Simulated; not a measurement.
**H started in the widest void in perovskite CaTiO3, 41 atoms, charge −1**

How does the host give way around this defect, and what happens to the levels at the gap? The levels of theory are PBEsol, HSE06 and r²SCAN.

Program: an electronic-structure code, PAW, plane waves. These are calculated values, not measurements.

## Step 1: The starting cell

41 atoms (8 Ca, 8 Ti, 24 O, 1 H); a = 7.683 Å, b = 7.683 Å, c = 7.683 Å, α = 90.00°, β = 90.00°, γ = 90.00°. All atoms were shaken off their sites by about 0.02 Å along each axis. Defect site 1: (0.250, 0.500, 0.500).

The runs, in order: (2) PBEsol relaxation at the single k point (¼, ¼, ¼), on 1 × NVIDIA H100 80GB HBM3 with 2 threads of AMD EPYC 7R13; (3) HSE06 single point at the single k point (¼, ¼, ¼), on 1 × NVIDIA H100 80GB HBM3 with 2 threads of AMD EPYC 7R13; (4) r²SCAN single point at the single k point (¼, ¼, ¼), on 1 × NVIDIA H100 80GB HBM3 with 2 threads of AMD EPYC 7R13.

## Step 2: Relaxation of the positions (PBEsol)

File in.yaml:

```yaml
crystal:
  lattice:
    - [7.682614, 0.000000, 0.000000]
    - [0.000000, 7.682614, 0.000000]
    - [0.000000, 0.000000, 7.682614]
  atoms:
    - { symbol: Ca, position: [0.995451, 0.003206, 0.001066] }
    - { symbol: Ca, position: [0.000143, 0.004071, 0.499689] }
    - { symbol: Ca, position: [0.998691, 0.492839, 0.001842] }
    - { symbol: Ca, position: [0.002027, 0.499803, 0.501966] }
    - { symbol: Ca, position: [0.499456, 0.995108, 0.003033] }
    - { symbol: Ca, position: [0.502342, 0.002123, 0.498297] }
    - { symbol: Ca, position: [0.502320, 0.500868, 0.001591] }
    - { symbol: Ca, position: [0.499247, 0.499255, 0.500627] }
    - { symbol: Ti, position: [0.254462, 0.252143, 0.250986] }
    - { symbol: Ti, position: [0.251239, 0.247888, 0.748687] }
    - { symbol: Ti, position: [0.250052, 0.749469, 0.252639] }
    - { symbol: Ti, position: [0.248494, 0.746942, 0.744364] }
    - { symbol: Ti, position: [0.753177, 0.252918, 0.249619] }
    - { symbol: Ti, position: [0.748015, 0.246685, 0.750495] }
    - { symbol: Ti, position: [0.745631, 0.751056, 0.249437] }
    - { symbol: Ti, position: [0.754786, 0.749554, 0.749206] }
    - { symbol: O, position: [0.247968, 0.247104, 0.992811] }
    - { symbol: O, position: [0.254692, 0.252431, 0.498452] }
    - { symbol: O, position: [0.248338, 0.753073, 0.998980] }
    - { symbol: O, position: [0.247888, 0.747605, 0.502707] }
    - { symbol: O, position: [0.751559, 0.247264, 0.000177] }
    - { symbol: O, position: [0.748778, 0.250662, 0.501824] }
    - { symbol: O, position: [0.749774, 0.751596, 0.000394] }
    - { symbol: O, position: [0.749174, 0.750919, 0.500580] }
    - { symbol: O, position: [0.998634, 0.248004, 0.251200] }
    - { symbol: O, position: [0.998831, 0.252921, 0.750268] }
    - { symbol: O, position: [0.003836, 0.751816, 0.251140] }
    - { symbol: O, position: [0.997524, 0.749515, 0.752565] }
    - { symbol: O, position: [0.501826, 0.253411, 0.248972] }
    - { symbol: O, position: [0.500181, 0.247678, 0.748536] }
    - { symbol: O, position: [0.500445, 0.750280, 0.252123] }
    - { symbol: O, position: [0.505038, 0.747365, 0.753730] }
    - { symbol: O, position: [0.248102, 0.004360, 0.252564] }
    - { symbol: O, position: [0.248570, 0.998562, 0.752993] }
    - { symbol: O, position: [0.251436, 0.501443, 0.246592] }
    - { symbol: O, position: [0.245476, 0.500220, 0.752606] }
    - { symbol: O, position: [0.752063, 0.999063, 0.247659] }
    - { symbol: O, position: [0.751974, 0.997400, 0.748126] }
    - { symbol: O, position: [0.752837, 0.501165, 0.247938] }
    - { symbol: O, position: [0.750740, 0.499598, 0.752940] }
    - { symbol: H, position: [0.253025, 0.503697, 0.500358] }
  symmetry: { detect: false }
kpoints:
  mp_grid: { grid: [1, 1, 1], shift: [0.25, 0.25, 0.25] }
hamiltonian:
  xc: pbesol
total_charge: -1
scf:
  occupations: { method: fermi_dirac, width: 0.01 }
relax:
  f_tol: 0.03
  max_steps: 80
  escape_saddle: false
  adjacent_minimum: "off"
output:
  forces: true
  eigenvalues: true
  populations: true
  charged_corrections: { epsilon: 150 }
```

Command:

```bash
$ dft run in.yaml --threads 2 --pin off --max-ram 20900MiB --runs-dir r --events-out ev --progress --plain --backend cuda --devices 0, --max-vram 18GiB
```

Log:

```text
Pseudopotentials: kind: paw
Functional definition: PBEsol
  exchange = pbesol_x
  correlation = pbesol_c
Crystal: 41 atoms, lattice volume = 453.448 Å³
Basis set: ecut = 420 eV, 8829 PW (Γ), exchange–correlation on 108×108×108 points (8 copies of the dense FFT grid, shifted against one another)
Bands: 202, of which v1, the nominal top of the filled ones, is band 161 counted from 1 (160 counted from 0)
Symmetry: 1 space group operations
k-points: 1
Non-local potential: Ca, projectors of the file, l = 0: 3, l = 1: 2, l = 2: 2
Non-local potential: Ti, projectors of the file, l = 0: 3, l = 1: 2, l = 2: 3, l = 3: 1
Non-local potential: O, projectors of the file, l = 0: 2, l = 1: 2, l = 2: 1
Non-local potential: H, projectors of the file, l = 0: 2, l = 1: 1
PAW form: soft (Blöchl's): semilocal exchange-correlation on the pseudo side does not see the compensation charge
PAW frozen core: Ca, regenerated for the run's functional, and the local potential with it (the file was generated under x = pbe(κ = 0.804, μ = 0.2195149727645171), c = pbe(β = 0.06672455060314922))
PAW frozen core: Ti, regenerated for the run's functional, and the local potential with it (the file was generated under x = pbe(κ = 0.804, μ = 0.2195149727645171), c = pbe(β = 0.06672455060314922))
PAW frozen core: O, regenerated for the run's functional, and the local potential with it (the file was generated under x = pbe(κ = 0.804, μ = 0.2195149727645171), c = pbe(β = 0.06672455060314922))
PAW one-centre angular grid: Ca, 110 points (default); XC on 64 Gauss nodes
PAW one-centre angular grid: Ti, 590 points (default); XC on 64 Gauss nodes
PAW one-centre angular grid: O, 110 points (default); XC on 64 Gauss nodes
PAW one-centre angular grid: H, 110 points (default); XC on 64 Gauss nodes
Initial density: superposition of atomic densities (neutral atoms scaled as one to the charged cell's electrons: chi_scale 0, normalization atom), corrected by the library's trained network
Initial wavefunctions: pseudopotential atomic-orbital guess
Functional: x = pbesol(κ = 0.804, μ = 0.12345679012345678), c = pbesol(β = 0.046)
SCF iter   1: F=—  HF=-47668.612383 eV  |F-HF|=—  |Δ(HF+E_count)|=         —  Δρ=2.67e-2  dr2=4.18e0  ethr=1.77e-3  ⟨swp⟩=5.0  Hψ=799  notcnv=0  defer=17
preconditioner: auto → Resta (q_TF=auto, 2.577 Å⁻¹)  ε∞=5.1  [insulator: Δε(μ)=1.001 eV  Ē_g=13.351 eV  σ=0.010 eV  W_gap=1.00  n_scr=122 (ndim 8)  ℏωp=27.1 eV  f_vac=0.001  D(μ)=0.00/eV (n_scr^D=0)  ε∞_Penn≈5.1]
SCF iter   2: F=—  HF=-47667.650418 eV  |F-HF|=—  |Δ(HF+E_count)|=   9.62e-1  Δρ=7.98e-3  dr2=6.03e-1  ethr=1.30e-3  ⟨swp⟩=2.0  Hψ=312  notcnv=0  defer=35
SCF iter   3: F=—  HF=-47667.561218 eV  |F-HF|=—  |Δ(HF+E_count)|=   8.92e-2  Δρ=8.69e-3  dr2=5.99e-1  ethr=1.87e-4  ⟨swp⟩=2.0  Hψ=312  notcnv=0  defer=35
SCF iter   4: F=—  HF=-47667.540239 eV  |F-HF|=—  |Δ(HF+E_count)|=   2.10e-2  Δρ=1.92e-3  dr2=1.80e-2  ethr=1.86e-4  ⟨swp⟩=2.0  Hψ=173  notcnv=0  defer=35
SCF iter   5: F=—  HF=-47667.537749 eV  |F-HF|=—  |Δ(HF+E_count)|=   2.49e-3  Δρ=1.49e-3  dr2=1.30e-2  ethr=5.60e-6  ⟨swp⟩=2.0  Hψ=209  notcnv=0  defer=35
SCF iter   6: F=—  HF=-47667.536988 eV  |F-HF|=—  |Δ(HF+E_count)|=   7.61e-4  Δρ=6.39e-4  dr2=3.32e-3  ethr=4.04e-6  ⟨swp⟩=2.0  Hψ=173  notcnv=0  defer=35
SCF iter   7: F=—  HF=-47667.536799 eV  |F-HF|=—  |Δ(HF+E_count)|=   1.88e-4  Δρ=1.90e-4  dr2=3.18e-4  ethr=1.03e-6  ⟨swp⟩=2.0  Hψ=168  notcnv=0  defer=35
SCF iter   8: F=—  HF=-47667.536780 eV  |F-HF|=—  |Δ(HF+E_count)|=   1.91e-5  Δρ=5.41e-5  dr2=3.01e-5  ethr=9.87e-8  ⟨swp⟩=2.0  Hψ=168  notcnv=0  defer=35
SCF iter   9: F=-47667.536778 eV  HF=-47667.536778 eV  |F-HF|=8.20e-8  |Δ(HF+E_count)|=   2.15e-6  Δρ=6.69e-6  dr2=2.30e-7  ethr=6.99e-9  ⟨swp⟩=18.0  Hψ=1136  notcnv=0
SCF 1 converged in 9 iterations: F = -47667.536778 eV  dr2 = 2.30e-7
relax step   1: F+E_penalty+E_count = -47667.53677817 eV  Δ(F+E_penalty+E_count) = +0.000e0 eV  max|allowed force component| = 1.793e0 eV/Å  Δτ_max = 0.0000 Å  (9 SCF iters, dr2 threshold 2.25e-5 eV, accepted)
Initial density: handed on by an earlier stage of this run
Initial wavefunctions: those handed on with the density
iter 1 solved again at ethr=2.76e-4 eV; its pass at ethr=3.10e-3 eV (dr2=8.89e-1 eV) is discarded
SCF iter   1: F=—  HF=-47668.180868 eV  |F-HF|=—  |Δ(HF+E_count)|=         —  Δρ=1.09e-2  dr2=8.81e-1  ethr=2.76e-4  ⟨swp⟩=1.0  Hψ=697  notcnv=0  defer=29
preconditioner: auto → Resta (q_TF=auto, 2.577 Å⁻¹)  ε∞=5.1  [insulator: Δε(μ)=0.128 eV  Ē_g=13.416 eV  σ=0.010 eV  W_gap=1.00  n_scr=122 (ndim 8)  ℏωp=27.1 eV  f_vac=0.000  D(μ)=0.65/eV (n_scr^D=0)  ε∞_Penn≈5.1]
SCF iter   2: F=—  HF=-47668.039353 eV  |F-HF|=—  |Δ(HF+E_count)|=   1.42e-1  Δρ=4.80e-3  dr2=1.80e-1  ethr=2.74e-4  ⟨swp⟩=2.0  Hψ=298  notcnv=0  defer=30
SCF iter   3: F=—  HF=-47667.999336 eV  |F-HF|=—  |Δ(HF+E_count)|=   4.00e-2  Δρ=1.35e-3  dr2=1.75e-2  ethr=5.59e-5  ⟨swp⟩=5.0  Hψ=301  notcnv=0  defer=33
SCF iter   4: F=—  HF=-47667.993683 eV  |F-HF|=—  |Δ(HF+E_count)|=   5.65e-3  Δρ=3.52e-4  dr2=8.75e-4  ethr=5.45e-6  ⟨swp⟩=3.0  Hψ=283  notcnv=0  defer=29
SCF iter   5: F=—  HF=-47667.993627 eV  |F-HF|=—  |Δ(HF+E_count)|=   5.55e-5  Δρ=1.37e-4  dr2=8.20e-5  ethr=2.72e-7  ⟨swp⟩=2.0  Hψ=294  notcnv=0  defer=29
SCF iter   6: F=-47667.993631 eV  HF=-47667.993633 eV  |F-HF|=2.05e-6  |Δ(HF+E_count)|=   5.58e-6  Δρ=3.52e-5  dr2=5.13e-6  ethr=2.55e-8  ⟨swp⟩=14.0  Hψ=825  notcnv=0
SCF 2 converged in 6 iterations: F = -47667.993631 eV  dr2 = 5.13e-6
relax step   2: F+E_penalty+E_count = -47667.99363099 eV  Δ(F+E_penalty+E_count) = -4.569e-1 eV  max|allowed force component| = 7.136e-1 eV/Å  Δτ_max = 0.1065 Å  (6 SCF iters, dr2 threshold 1.00e-4 eV, accepted)
[... from here the SCF cycle lines were not kept, up to the last twenty ...]
preconditioner: auto → Resta (q_TF=auto, 2.577 Å⁻¹)  ε∞=5.1  [insulator: Δε(μ)=0.411 eV  Ē_g=13.412 eV  σ=0.010 eV  W_gap=1.00  n_scr=122 (ndim 8)  ℏωp=27.1 eV  f_vac=0.000  D(μ)=0.00/eV (n_scr^D=0)  ε∞_Penn≈5.1]
relax step   3: F+E_penalty+E_count = -47668.30496328 eV  Δ(F+E_penalty+E_count) = -3.113e-1 eV  max|allowed force component| = 6.988e-1 eV/Å  Δτ_max = 0.0810 Å  (6 SCF iters, dr2 threshold 3.18e-5 eV, accepted)
[... from here on, the SCF cycles and remarks between the steps are left out ...]
relax step   4: F+E_penalty+E_count = -47668.88678279 eV  Δ(F+E_penalty+E_count) = -5.818e-1 eV  max|allowed force component| = 6.723e-1 eV/Å  Δτ_max = 0.1929 Å  (6 SCF iters, dr2 threshold 7.74e-5 eV, accepted)
relax step   5: F+E_penalty+E_count = -47669.31371717 eV  Δ(F+E_penalty+E_count) = -4.269e-1 eV  max|allowed force component| = 8.739e-1 eV/Å  Δτ_max = 0.1518 Å  (6 SCF iters, dr2 threshold 1.00e-4 eV, accepted)
relax step   6: F+E_penalty+E_count = -47669.88880647 eV  Δ(F+E_penalty+E_count) = -5.751e-1 eV  max|allowed force component| = 8.797e-1 eV/Å  Δτ_max = 0.1969 Å  (6 SCF iters, dr2 threshold 1.00e-4 eV, accepted)
relax step   7: F+E_penalty+E_count = -47670.54992439 eV  Δ(F+E_penalty+E_count) = -6.611e-1 eV  max|allowed force component| = 5.751e-1 eV/Å  Δτ_max = 0.1958 Å  (6 SCF iters, dr2 threshold 1.00e-4 eV, accepted)
relax step   8: F+E_penalty+E_count = -47671.12909680 eV  Δ(F+E_penalty+E_count) = -5.792e-1 eV  max|allowed force component| = 8.666e-1 eV/Å  Δτ_max = 0.1963 Å  (6 SCF iters, dr2 threshold 1.00e-4 eV, accepted)
relax step   9: F+E_penalty+E_count = -47671.66372797 eV  Δ(F+E_penalty+E_count) = -5.346e-1 eV  max|allowed force component| = 8.262e-1 eV/Å  Δτ_max = 0.2000 Å  (6 SCF iters, dr2 threshold 1.00e-4 eV, accepted)
relax step  10: F+E_penalty+E_count = -47671.96406549 eV  Δ(F+E_penalty+E_count) = -3.003e-1 eV  max|allowed force component| = 2.029e-1 eV/Å  Δτ_max = 0.2000 Å  (6 SCF iters, dr2 threshold 1.00e-4 eV, accepted)
relax step  11: F+E_penalty+E_count = -47671.93364793 eV  Δ(F+E_penalty+E_count) = +3.042e-2 eV  max|allowed force component| = 4.812e-1 eV/Å  Δτ_max = 0.1579 Å  (6 SCF iters, dr2 threshold 2.57e-6 eV, rejected (line search))
relax step  12: F+E_penalty+E_count = -47671.99087224 eV  Δ(F+E_penalty+E_count) = -2.681e-2 eV  max|allowed force component| = 1.714e-1 eV/Å  Δτ_max = 0.0775 Å  (7 SCF iters, accepted)
relax step  13: F+E_penalty+E_count = -47672.01629247 eV  Δ(F+E_penalty+E_count) = -2.542e-2 eV  max|allowed force component| = 1.059e-1 eV/Å  Δτ_max = 0.1000 Å  (6 SCF iters, dr2 threshold 1.84e-6 eV, accepted)
relax step  14: F+E_penalty+E_count = -47672.02402095 eV  Δ(F+E_penalty+E_count) = -7.728e-3 eV  max|allowed force component| = 5.911e-2 eV/Å  Δτ_max = 0.0380 Å  (6 SCF iters, dr2 threshold 4.28e-6 eV, accepted)
relax step  15: F+E_penalty+E_count = -47672.02372003 eV  Δ(F+E_penalty+E_count) = +3.009e-4 eV  max|allowed force component| = 8.673e-2 eV/Å  Δτ_max = 0.0515 Å  (6 SCF iters, dr2 threshold 1.09e-6 eV, rejected (line search))
SCF iter   1: F=—  HF=-47672.026799 eV  |F-HF|=—  |Δ(HF+E_count)|=         —  Δρ=1.60e-3  dr2=1.05e-2  ethr=3.58e-5  ⟨swp⟩=3.0  Hψ=373  notcnv=0  defer=36
preconditioner: auto → Resta (q_TF=auto, 2.577 Å⁻¹)  ε∞=5.4  [insulator: Δε(μ)=1.507 eV  Ē_g=13.001 eV  σ=0.010 eV  W_gap=1.00  n_scr=122 (ndim 8)  ℏωp=27.1 eV  f_vac=0.000  D(μ)=0.00/eV (n_scr^D=0)  ε∞_Penn≈5.4]
SCF iter   2: F=—  HF=-47672.024890 eV  |F-HF|=—  |Δ(HF+E_count)|=   1.91e-3  Δρ=8.29e-4  dr2=3.07e-3  ethr=3.25e-6  ⟨swp⟩=2.0  Hψ=234  notcnv=0  defer=36
SCF iter   3: F=—  HF=-47672.025739 eV  |F-HF|=—  |Δ(HF+E_count)|=   8.49e-4  Δρ=1.13e-4  dr2=8.63e-5  ethr=9.53e-7  ⟨swp⟩=2.0  Hψ=292  notcnv=0  defer=36
SCF iter   4: F=—  HF=-47672.026224 eV  |F-HF|=—  |Δ(HF+E_count)|=   4.85e-4  Δρ=3.54e-5  dr2=6.11e-6  ethr=2.68e-8  ⟨swp⟩=2.0  Hψ=285  notcnv=0  defer=36
SCF iter   5: F=—  HF=-47672.026225 eV  |F-HF|=—  |Δ(HF+E_count)|=   4.39e-7  Δρ=1.12e-5  dr2=5.43e-7  ethr=1.90e-9  ⟨swp⟩=2.0  Hψ=318  notcnv=0  defer=36
SCF iter   6: F=-47672.026225 eV  HF=-47672.026225 eV  |F-HF|=6.97e-9  |Δ(HF+E_count)|=  4.37e-10  Δρ=2.84e-6  dr2=3.53e-8  ethr=3.11e-11  ⟨swp⟩=12.0  Hψ=881  notcnv=0
SCF 16 converged in 6 iterations: F = -47672.026225 eV  dr2 = 3.53e-8
relax step  16: F+E_penalty+E_count = -47672.02622492 eV  Δ(F+E_penalty+E_count) = -2.204e-3 eV  max|allowed force component| = 2.912e-2 eV/Å  Δτ_max = 0.0241 Å  (6 SCF iters, accepted)
SCF converged after 6 iterations
Free energy (F): -47672.026225 eV
Harris-Foulkes:  -47672.026225 eV  (|F-HF|=6.97e-9)
Internal energy: -47672.026225 eV  (E = F + TS)
E sigma→0 (E₀):  -47672.026225 eV
Fermi energy:    10.868174 eV
--- Per-component energies (eV) ---
  E_band       = -2178.437931
  E_kinetic    = 8649.043296
  E_local      = -19028.455790  (includes V_loc(G=0)·N_el)
  E_nonlocal   = 1708.511650
  E_hartree    = 6919.064018
  E_xc         = -3653.470888
  E_vxc        = -4638.085902  (∫ρ·V_xc dr)
  E_paw        = -18510.823731  (= ΣΔE_a)
  E_vpaw       = -2707.633040  (= ΣTr[D̂ρ^β])
  E_aug_tail   = 0.058380  (compensation charges beyond the density's cutoff)
  E_ewald      = -23758.865499
  E_core_change = 2.912339  (= ΣΔE_core)
  E_smearing   = -0.000000  (= −TS)
  E_closure    = -0.000000  (closes the sum)
  E_deformation_potential = -19.864695  (in the stress; not in F)
  Σ components = -47672.026225   (vs F -47672.026225, Δ=0.00e0)
--- Forces (eV/Å), atoms counted from 1 ---
  atom   1  Ca    -0.00633110     0.00452710    -0.01065329
  atom   2  Ca    -0.00536301    -0.01132562     0.00855471
  atom   3  Ca     0.00571225    -0.00197401     0.00116952
  atom   4  Ca     0.00322646     0.00876019     0.00299911
  atom   5  Ca     0.00817165     0.00727721    -0.01319072
  atom   6  Ca     0.00483579    -0.00915227     0.00991111
  atom   7  Ca    -0.00533084    -0.00284305     0.00598703
  atom   8  Ca    -0.01758568    -0.00163703    -0.00627824
  atom   9  Ti     0.01439797     0.00338650     0.00914985
  atom  10  Ti    -0.00484583    -0.00117191     0.01381911
  atom  11  Ti    -0.00686408    -0.01580731     0.00903506
  atom  12  Ti    -0.00993917    -0.01004879    -0.02912362
  atom  13  Ti    -0.00744611    -0.01439413    -0.01922195
  atom  14  Ti     0.00884547    -0.01983499     0.01347495
  atom  15  Ti    -0.01902836     0.00245555    -0.00228039
  atom  16  Ti     0.00505497     0.01435947    -0.01076995
  atom  17  O     -0.00317515    -0.00637420    -0.00739242
  atom  18  O      0.00083776     0.00062734    -0.00987816
  atom  19  O     -0.00271662     0.00740523     0.01225930
  atom  20  O     -0.00316484     0.00055237     0.00459197
  atom  21  O      0.00144245     0.00046812     0.00513019
  atom  22  O      0.00413575    -0.00065744    -0.00206104
  atom  23  O     -0.00385969    -0.00286606     0.00347279
  atom  24  O      0.00286341    -0.00773176    -0.00221497
  atom  25  O      0.00346272     0.00285749    -0.00722963
  atom  26  O      0.00637361     0.00418454    -0.00181276
  atom  27  O      0.01255738    -0.00097845    -0.00001846
  atom  28  O      0.00971114     0.00370871     0.01140459
  atom  29  O     -0.00618872    -0.00144062     0.00221329
  atom  30  O      0.00497770     0.00243201    -0.00032017
  atom  31  O      0.01480381     0.00170156     0.00172931
  atom  32  O     -0.01097905    -0.00036692     0.00523888
  atom  33  O     -0.00513053     0.00977853    -0.00005552
  atom  34  O      0.00009004    -0.00154445     0.00260403
  atom  35  O     -0.00799805     0.00548610     0.00374290
  atom  36  O     -0.00042799     0.00960138    -0.00262396
  atom  37  O      0.00638444     0.01677318     0.00041277
  atom  38  O      0.00262316     0.01246265     0.00018352
  atom  39  O      0.00590294    -0.00410440     0.00523631
  atom  40  O     -0.00365122    -0.01009786     0.00275285
  atom  41  H      0.00361062     0.00557326    -0.00992816
  max |Σ_I F_I| component: 2.72e-5 eV/Å
--- Charged-cell corrections in eV (Makov–Payne, q = -1.000 e, ε = 150.000) ---
  F (periodic)     = -47672.026225  (uncorrected; the corrections below are reported, never added to it)
  E_corr1          = +0.017727  (monopole, q²α_M/2εL)
  F Makov-Payne    = -47672.008498  (F + E_corr1; no measured alignment; for a localised charge, not one spread in a band: unchecked)
--- Band table (eV) ---
  k-point 0: bands = [... 149 lower levels ..., "8.1448", "8.1937", "8.2559", "8.2701", "8.3570", "8.4352", "8.4915", "8.5664", "8.5891", "8.6246", "8.8090", "10.1117", "11.6246", "11.7213", "11.7636", "11.8295", "11.8881", "12.1545", "12.3484", "12.4095", "12.4510", "12.5132", "12.5541", "12.6251", ... 29 higher levels ...]
--- Relaxed structure (16 steps of the walk, 14 accepted, 0 SCFs on fresh bases) ---
  F+E_penalty+E_count = -47672.02622492 eV   max|allowed force component| = 2.912e-2 eV/Å
  atoms:
    - { symbol: Ca, position: [1.0067659062733978, -0.01012791761186026, -0.024464366944290498] }
    - { symbol: Ca, position: [0.004057003991715798, -0.01739124344321123, 0.48658496965467457] }
[... 1 atom left out ...]
    - { symbol: Ca, position: [-0.018086554482753148, 0.49357679980219277, 0.5009346560030027] }
[... 3 atoms left out ...]
    - { symbol: Ca, position: [0.4925558389608122, 0.5067520117400204, 0.5218470744580082] }
[... 2 atoms left out ...]
    - { symbol: Ti, position: [0.24179013309348693, 0.7549136777066856, 0.24682844798883632] }
    - { symbol: Ti, position: [0.2525761663409913, 0.7521482309503145, 0.7511743864442565] }
[... 5 atoms left out ...]
    - { symbol: O, position: [0.3242228763678349, 0.23181140607783957, 0.5236912356602321] }
[... 1 atom left out ...]
    - { symbol: O, position: [0.20069727108702964, 0.7237763294735716, 0.49274105079268654] }
[... 14 atoms left out ...]
    - { symbol: O, position: [0.21905537033174155, 0.5212034812903, 0.1653554870778282] }
    - { symbol: O, position: [0.2906158043675386, 0.4967495641949573, 0.7706236615682464] }
[... 4 atoms left out ...]
    - { symbol: H, position: [0.2362807919119014, 0.43919708999532925, 0.4077857069018725] }
--- Löwdin populations: 41 sites ---
  site symbol       q [e]
     0     Ca      8.3023
     1     Ca      8.3025
     2     Ca      8.3040
     3     Ca      8.2989
     4     Ca      8.3033
     5     Ca      8.3016
     6     Ca      8.3035
     7     Ca      8.3006
     8     Ti     10.9079
     9     Ti     10.8206
    10     Ti     10.8035
    11     Ti     10.8172
    12     Ti     10.8098
    13     Ti     10.8171
    14     Ti     10.8126
    15     Ti     10.8122
    16      O      6.9034
    17      O      6.8167
    18      O      6.8546
    19      O      6.8689
    20      O      6.8699
    21      O      6.8603
    22      O      6.8440
    23      O      6.8720
    24      O      6.8536
    25      O      6.8984
    26      O      6.8674
    27      O      6.8706
    28      O      6.8629
    29      O      6.8345
    30      O      6.8745
    31      O      6.8703
    32      O      6.9069
    33      O      6.8497
    34      O      6.8698
    35      O      6.8855
    36      O      6.8749
    37      O      6.8571
    38      O      6.8340
    39      O      6.8681
    40      H      1.2931
  spilling = 0.009074 (of n_electrons = 322.000000)
```

It took 50 s on 1 × NVIDIA H100 80GB HBM3 with 2 threads of AMD EPYC 7R13, shared host; peak host memory 1.3 GiB.

Step by step:

```tsv
accepted step	energy change (eV)	largest force component (eV/Å)	SCF cycles
1	0.000	1.793	9
2	-0.457	0.714	6
3	-0.768	0.699	6
4	-1.350	0.672	6
5	-1.777	0.874	6
6	-2.352	0.880	6
7	-3.013	0.575	6
8	-3.592	0.867	6
9	-4.127	0.826	6
10	-4.427	0.203	6
11	-4.454	0.171	7
12	-4.480	0.106	6
13	-4.487	0.059	6
14	-4.489	0.029	6
```

Largest shifts, less the median shift:

```tsv
atom	shift (Å)	dx	dy	dz
H41	0.890	-0.111	-0.490	-0.734
O35	0.705	-0.231	0.157	-0.647
O18	0.598	0.552	-0.153	0.171
O30	0.542	0.091	-0.375	0.381
O27	0.534	-0.031	0.454	-0.280
O19	0.495	0.366	0.323	-0.084
O32	0.490	-0.039	0.193	-0.448
O23	0.471	-0.337	0.328	-0.027
```

The shell about the placed atom H41 (Å):

```tsv
atom	before (Å)	after (Å)	own shift (Å)
Ti9	2.721	1.705	0.181
O18	1.930	1.946	0.590
O35	1.950	1.971	0.689
Ca4	1.929	2.123	0.162
Ca8	1.892	2.217	0.180
O20	1.874	2.298	0.413
O25	3.368	2.457	0.483
Ti11	2.681	2.723	0.088
```

At the single k point (¼, ¼, ¼) the filled levels end at 10.112 eV and the empty ones begin at 11.625 eV, a spacing of 1.51 eV.

(Part 1 of 3 ends here.)
